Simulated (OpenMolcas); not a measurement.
# A workflow on F

Aim: a series of 9 runs (ROHF/6-31G*, CASSCF(7,4)/6-31G*, CASPT2(7,4)/6-31G*, CASPT2[IPEA 0](7,4)/6-31G*, SC-NEVPT2(7,4)/6-31G*, PC-NEVPT2(7,4)/6-31G*, MC-PDFT[tPBE](7,4)/6-31G*, MC-PDFT[ftPBE](7,4)/6-31G*, and more) of F. 

Program for the calculation: OpenMolcas 26.06.

124 further runs of the same task are left out: 124 set aside as unsound or not needed.

### 1 The energy at ROHF/6-31G(d) (spherical functions) (run 1)

The input, step1.input:

```
&GATEWAY
BasLib=$CurrDir
Coord
1
bohr
F      0.00000000     0.00000000     0.00000000
Basis=6-31Gs
Group=NoSym
&SEWARD
&SCF
UHF
Spin=2
PrOrbitals=1 1
&RASSCF
FileOrb=$Project.UnaOrb
Spin=2
Nactel=1 0 0
Inactive=4
Ras2=1
OutOrbitals=Canonical
OrbListing=Nothing
```

The basis set 6-31G* is read from a file made from the Basis Set Exchange's data (not shown).

Run with:

```sh
export MOLCAS_MEM=1860
pymolcas step1.input > step1.log
```

Output:

```text
--- Start Module: gateway ---
[...]
--- Stop Module: gateway /rc=_RC_ALL_IS_WELL_ ---
[...]
      Basis functions           14
[...]
--- Start Module: scf ---
[...]
       Convergence after   9 Iterations
[...]
::    Total SCF energy                                -99.3634120219
[...]
      Total spin, S                                     0.5013122723
[...]
--- Stop Module: scf /rc=_RC_ALL_IS_WELL_ ---
--- Start Module: rasscf ---
[...]
      Number of active orbitals                  1
[...]
      Spin quantum number                      0.5
[...]
      Active orbitals                            1
[...]
      Number of CSFs                             1
[...]
      Number of root(s) required                 1
[...]
      Convergence after  5 iterations
[...]
      printout of CI-coefficients larger than  0.05 for root  1
      energy=     -99.360261
      conf/sym  1     Coeff  Weight
             1  u   1.00000 1.00000
      Natural orbitals and occupation numbers for root  1
      sym 1:   1.000000
      ************************************************************************************************************************
      *                                                    Final results                                                     *
[...]
::    RASSCF root number  1 Total energy:    -99.36026111
[...]
      Total electronic charge=    9.000000
      Total            charge=   -0.000000
[...]
      Dipole Moment (debye):
      Origin of the operator (angstrom)=    0.0000    0.0000    0.0000
                   X=  3.6818E-16               Y=  9.2770E-16               Z=  6.3946E-16           Total=  1.1854E-15
      Quadrupole Moment (debye*angstrom):
[...]
--- Stop Module: rasscf /rc=_RC_ALL_IS_WELL_ ---
[...]
```

Wall time 1.3 s (1 thread of Intel Xeon 6975P-C (Granite Rapids), shared host); peak memory 0.37 GiB.

### 2 The F atom: a single-point energy at CASSCF(7,4)/6-31G(d) (spherical functions) (run 2)

The input, step2.input:

```
&GATEWAY
 BASLIB=$CurrDir
 COORD
 1
 bohr
 F      0.00000000     0.00000000     0.00000000
 BASIS=6-31Gs
 GROUP=NoSym

&SEWARD

&RASSCF
 FILEORB=$CurrDir/step1.RasOrb
 SPIN=2
 NACTEL=7 0 0
 INACTIVE=1
 RAS2=4
 ORBLISTING=Nothing
 ORBAPPEAR=Compact
```

The basis set 6-31G* is read from a file made from the Basis Set Exchange's data (not shown).

Run with:

```sh
export MOLCAS_MEM=1860
pymolcas step2.input > step2.log
```

Output:

```text
--- Start Module: gateway ---
[...]
--- Stop Module: gateway /rc=_RC_ALL_IS_WELL_ ---
--- Start Module: seward ---
[...]
      Basis functions           14
--- Stop Module: seward /rc=_RC_ALL_IS_WELL_ ---
--- Start Module: rasscf ---
[...]
      Number of active orbitals                  4
[...]
      Spin quantum number                      0.5
[...]
      Active orbitals                            4
[...]
      Number of CSFs                             4
[...]
      Number of root(s) required                 1
[...]
 ###    WARNING: Problems in orbital optimization.                           ###
 ###############################################################################
  Warning: In symmetry  1, orbital p=   2 has diagonal density matrix element D(p,p) close to two. (2 - D(p,p))=  0.000000E+00
[...]
 ###    WARNING: Problems in orbital optimization.                           ###
 ###############################################################################
  Warning: In symmetry  1, orbital p=   2 has diagonal density matrix element D(p,p) close to two. (2 - D(p,p))=  0.000000E+00
[...]
 ###    WARNING: Problems in orbital optimization.                           ###
 ###############################################################################
  Warning: In symmetry  1, orbital p=   2 has diagonal density matrix element D(p,p) close to two. (2 - D(p,p))=  0.000000E+00
[...]
      Convergence after  4 iterations
[...]
      printout of CI-coefficients larger than  0.05 for root  1
      energy=     -99.360261
      conf/sym  1111     Coeff  Weight
             1  222u   1.00000 1.00000
      Natural orbitals and occupation numbers for root  1
      sym 1:   2.000000   2.000000   2.000000   1.000000
      ************************************************************************************************************************
      *                                                    Final results                                                     *
[...]
::    RASSCF root number  1 Total energy:    -99.36026111
[...]
      Total electronic charge=    9.000000
      Total            charge=   -0.000000
[...]
      Dipole Moment (debye):
      Origin of the operator (angstrom)=    0.0000    0.0000    0.0000
                   X=  3.6818E-16               Y=  9.2770E-16               Z=  6.3946E-16           Total=  1.1854E-15
      Quadrupole Moment (debye*angstrom):
[...]
--- Stop Module: rasscf /rc=_RC_ALL_IS_WELL_ ---
[...]
```

It took 1.2 s on 1 thread of Intel Xeon 6975P-C (Granite Rapids), shared host; peak memory 0.37 GiB.

Run 3 isn't shown in full; the table further down has it.

### 3 The F atom: the energy at CASPT2[IPEA 0](7,4)/6-31G(d) (spherical functions) (run 4)

The input, step4.input:

```
* F CASPT2

&GATEWAY
  BasLib=$CurrDir
  Coord
  1
  bohr
  F      0.00000000     0.00000000     0.00000000
  Basis=6-31Gs
  Group=NoSym

&SEWARD

&RASSCF
  FileOrb=$CurrDir/step2.RasOrb
  Spin=2
  Nactel=7 0 0
  Inactive=1
  Ras2=4
  OrbListing=Nothing
  OrbAppear=Compact

&CASPT2
  IPEA=0
  Imaginary=0.1
  Frozen=1
```

The basis set 6-31G* is read from a file made from the Basis Set Exchange's data (not shown).

Run with:

```sh
export MOLCAS_MEM=1860
pymolcas step4.input > step4.log
```

Output:

```text
--- Start Module: gateway ---
[...]
--- Stop Module: gateway /rc=_RC_ALL_IS_WELL_ ---
[...]
      Basis functions           14
[...]
--- Start Module: rasscf ---
[...]
      Number of active orbitals                  4
[...]
      Spin quantum number                      0.5
[...]
      Active orbitals                            4
[...]
      Number of CSFs                             4
[...]
      Number of root(s) required                 1
[...]
 ###    WARNING: Problems in orbital optimization.                           ###
 ###############################################################################
  Warning: In symmetry  1, orbital p=   2 has diagonal density matrix element D(p,p) close to two. (2 - D(p,p))=  0.000000E+00
[...]
 ###    WARNING: Problems in orbital optimization.                           ###
 ###############################################################################
  Warning: In symmetry  1, orbital p=   2 has diagonal density matrix element D(p,p) close to two. (2 - D(p,p))=  0.000000E+00
[...]
 ###    WARNING: Problems in orbital optimization.                           ###
 ###############################################################################
  Warning: In symmetry  1, orbital p=   2 has diagonal density matrix element D(p,p) close to two. (2 - D(p,p))= -8.881784E-16
[...]
      Convergence after  4 iterations
[...]
      printout of CI-coefficients larger than  0.05 for root  1
      energy=     -99.360261
      conf/sym  1111     Coeff  Weight
             1  222u   1.00000 1.00000
      Natural orbitals and occupation numbers for root  1
      sym 1:   2.000000   2.000000   2.000000   1.000000
      ************************************************************************************************************************
      *                                                    Final results                                                     *
[...]
::    RASSCF root number  1 Total energy:    -99.36026111
[...]
      Total electronic charge=    9.000000
      Total            charge=    0.000000
[...]
      Dipole Moment (debye):
      Origin of the operator (angstrom)=    0.0000    0.0000    0.0000
                   X=  3.6818E-16               Y=  9.2770E-16               Z=  6.3946E-16           Total=  1.1854E-15
      Quadrupole Moment (debye*angstrom):
[...]
--- Stop Module: rasscf /rc=_RC_ALL_IS_WELL_ ---
--- Start Module: caspt2 ---
[...]
      E2 (Variational):          -0.1295302769
      Total energy:             -99.4897913907
[...]
      Reference weight:           0.97281
[...]
::    CASPT2 Root  1     Total energy:    -99.48979139
[...]
--- Stop Module: caspt2 /rc=_RC_ALL_IS_WELL_ ---
[...]
```

Run time: 1.1 s. Hardware: 1 thread of Intel Xeon 6975P-C (Granite Rapids), shared host; peak memory 0.37 GiB.

Runs 5 to 8 aren't shown in full; the table further down has their settings and results.

### 4 The F atom: a single-point energy at MRCI(7,4)/6-31G(d) (spherical functions) (run 9)

The input, step9.inp:

```
>>> EXPORT MOLCAS_PRINT=2

&GATEWAY
 BasLib = $CurrDir
 Coord
 1
 bohr
 F      0.00000000     0.00000000     0.00000000
 Basis = 6-31Gs
 Group = NoSym

&SEWARD

&RASSCF
 FileOrb = $CurrDir/step2.RasOrb
 Spin = 2
 Nactel = 7 0 0
 Inactive = 1
 Ras2 = 4
 OrbListing = Nothing
 OrbAppear = Compact

&MOTRA
 LumOrb
 Frozen = 1

&GUGA
 Electrons = 7
 Spin = 2
 Inactive = 0
 Active = 4
 CIAll = 1

&MRCI
 SDCI
```

The basis set 6-31G* is read from a file made from the Basis Set Exchange's data (not shown).

Run with:

```sh
export MOLCAS_MEM=1860
pymolcas step9.inp > step9.log
```

Output:

```text
--- Start Module: gateway ---
[...]
--- Stop Module: gateway /rc=_RC_ALL_IS_WELL_ ---
[...]
      Basis functions           14
[...]
      Number of active orbitals                  4
[...]
      Spin quantum number                      0.5
[...]
      Active orbitals                            4
[...]
      Number of CSFs                             4
[...]
      Number of root(s) required                 1
[...]
 ###    WARNING: Problems in orbital optimization.                           ###
 ###############################################################################
  Warning: In symmetry  1, orbital p=   2 has diagonal density matrix element D(p,p) close to two. (2 - D(p,p))=  0.000000E+00
[...]
 ###    WARNING: Problems in orbital optimization.                           ###
 ###############################################################################
  Warning: In symmetry  1, orbital p=   2 has diagonal density matrix element D(p,p) close to two. (2 - D(p,p))=  0.000000E+00
[...]
      Convergence after  4 iterations
[...]
      printout of CI-coefficients larger than  0.05 for root  1
      energy=     -99.360261
      conf/sym  1111     Coeff  Weight
             1  222u   1.00000 1.00000
      Natural orbitals and occupation numbers for root  1
      sym 1:   2.000000   2.000000   2.000000   1.000000
      ************************************************************************************************************************
      *                                                    Final results                                                     *
[...]
::    RASSCF root number  1 Total energy:    -99.36026111
[...]
      Dipole Moment (debye):
      Origin of the operator (angstrom)=    0.0000    0.0000    0.0000
                   X=  3.6818E-16               Y=  9.2770E-16               Z=  6.3946E-16           Total=  1.1854E-15
      Quadrupole Moment (debye*angstrom):
[...]
      *** WARNING: Default frozen orbitals is overwritten by user input.
      *** Default values:   1
[...]
--- Start Module: guga ---
[...]
--- Stop Module: guga /rc=_RC_ALL_IS_WELL_ ---
--- Start Module: mrci ---
[...]
       (But an ACPF correction will be computed)
       USE THE DEFAULT ACPF G-VALUE GFAC=  0.28571428571428570
[...]
                      CI ENERGY:   -99.49307621
[...]
                ACPF CORRECTION:    -0.00283075
[...]
      Total electronic charge=    9.000000
      Total            charge=   -0.000000
[...]
     ACPF CORRECTION:     -0.00283075
[...]
  CI State   1     Total energy:    -99.49307621     QDav:     -0.00399712     QACPF:     -0.00283075
[...]
--- Stop Module: mrci /rc=_RC_ALL_IS_WELL_ ---
[...]
```

Wall time 1.2 s (1 thread of Intel Xeon 6975P-C (Granite Rapids), shared host); peak memory 0.37 GiB.

### 5 Overview of the runs

```csv
run,level,active rule,inactive,energy (Eh),dipole moment (D) of the reference,wall time
1,ROHF/6-31G* (spherical functions),–,–,-99.360261,0.00,1.3 s
2,"CASSCF(7,4)/6-31G* (spherical functions)",full valence,1,-99.360261,0.00,1.2 s
3,"CASPT2(7,4)/6-31G* (spherical functions)",full valence,1,-99.487836,0.00,1.1 s
4,"CASPT2[IPEA 0](7,4)/6-31G* (spherical functions)",full valence,1,-99.489791,0.00,1.1 s
5,"SC-NEVPT2(7,4)/6-31G* (spherical functions)",full valence,1,-99.469539,0.00,1.1 s
6,"PC-NEVPT2(7,4)/6-31G* (spherical functions)",full valence,1,-99.469854,0.00,1.2 s
7,"MC-PDFT[tPBE](7,4)/6-31G* (spherical functions)",full valence,1,-99.603299,0.00,1.3 s
8,"MC-PDFT[ftPBE](7,4)/6-31G* (spherical functions)",full valence,1,-99.634097,0.00,1.2 s
9,"MRCI(7,4)/6-31G* (spherical functions)",full valence,1,-99.493076,0.00,1.2 s
```

### 6 Outcome

```
                                     quantity         value
                  F atom, run 9: total energy  -99.49308 Eh
F atom, run 9: dipole moment (CASSCF density)        0.00 D
```

What this shows: Below the ROHF energy at the same shape and in the same basis (6-31G*): CASSCF(7,4) +0.0 mEh; CASPT2(7,4) -127.6 mEh; CASPT2[IPEA 0](7,4) -129.5 mEh; SC-NEVPT2(7,4) -109.3 mEh; PC-NEVPT2(7,4) -109.6 mEh; MRCI(7,4) -132.8 mEh. Active-space methods hold only the correlation inside their space unless a perturbation or CI step follows. All runs together took 11 s, the longest 1.3 s.
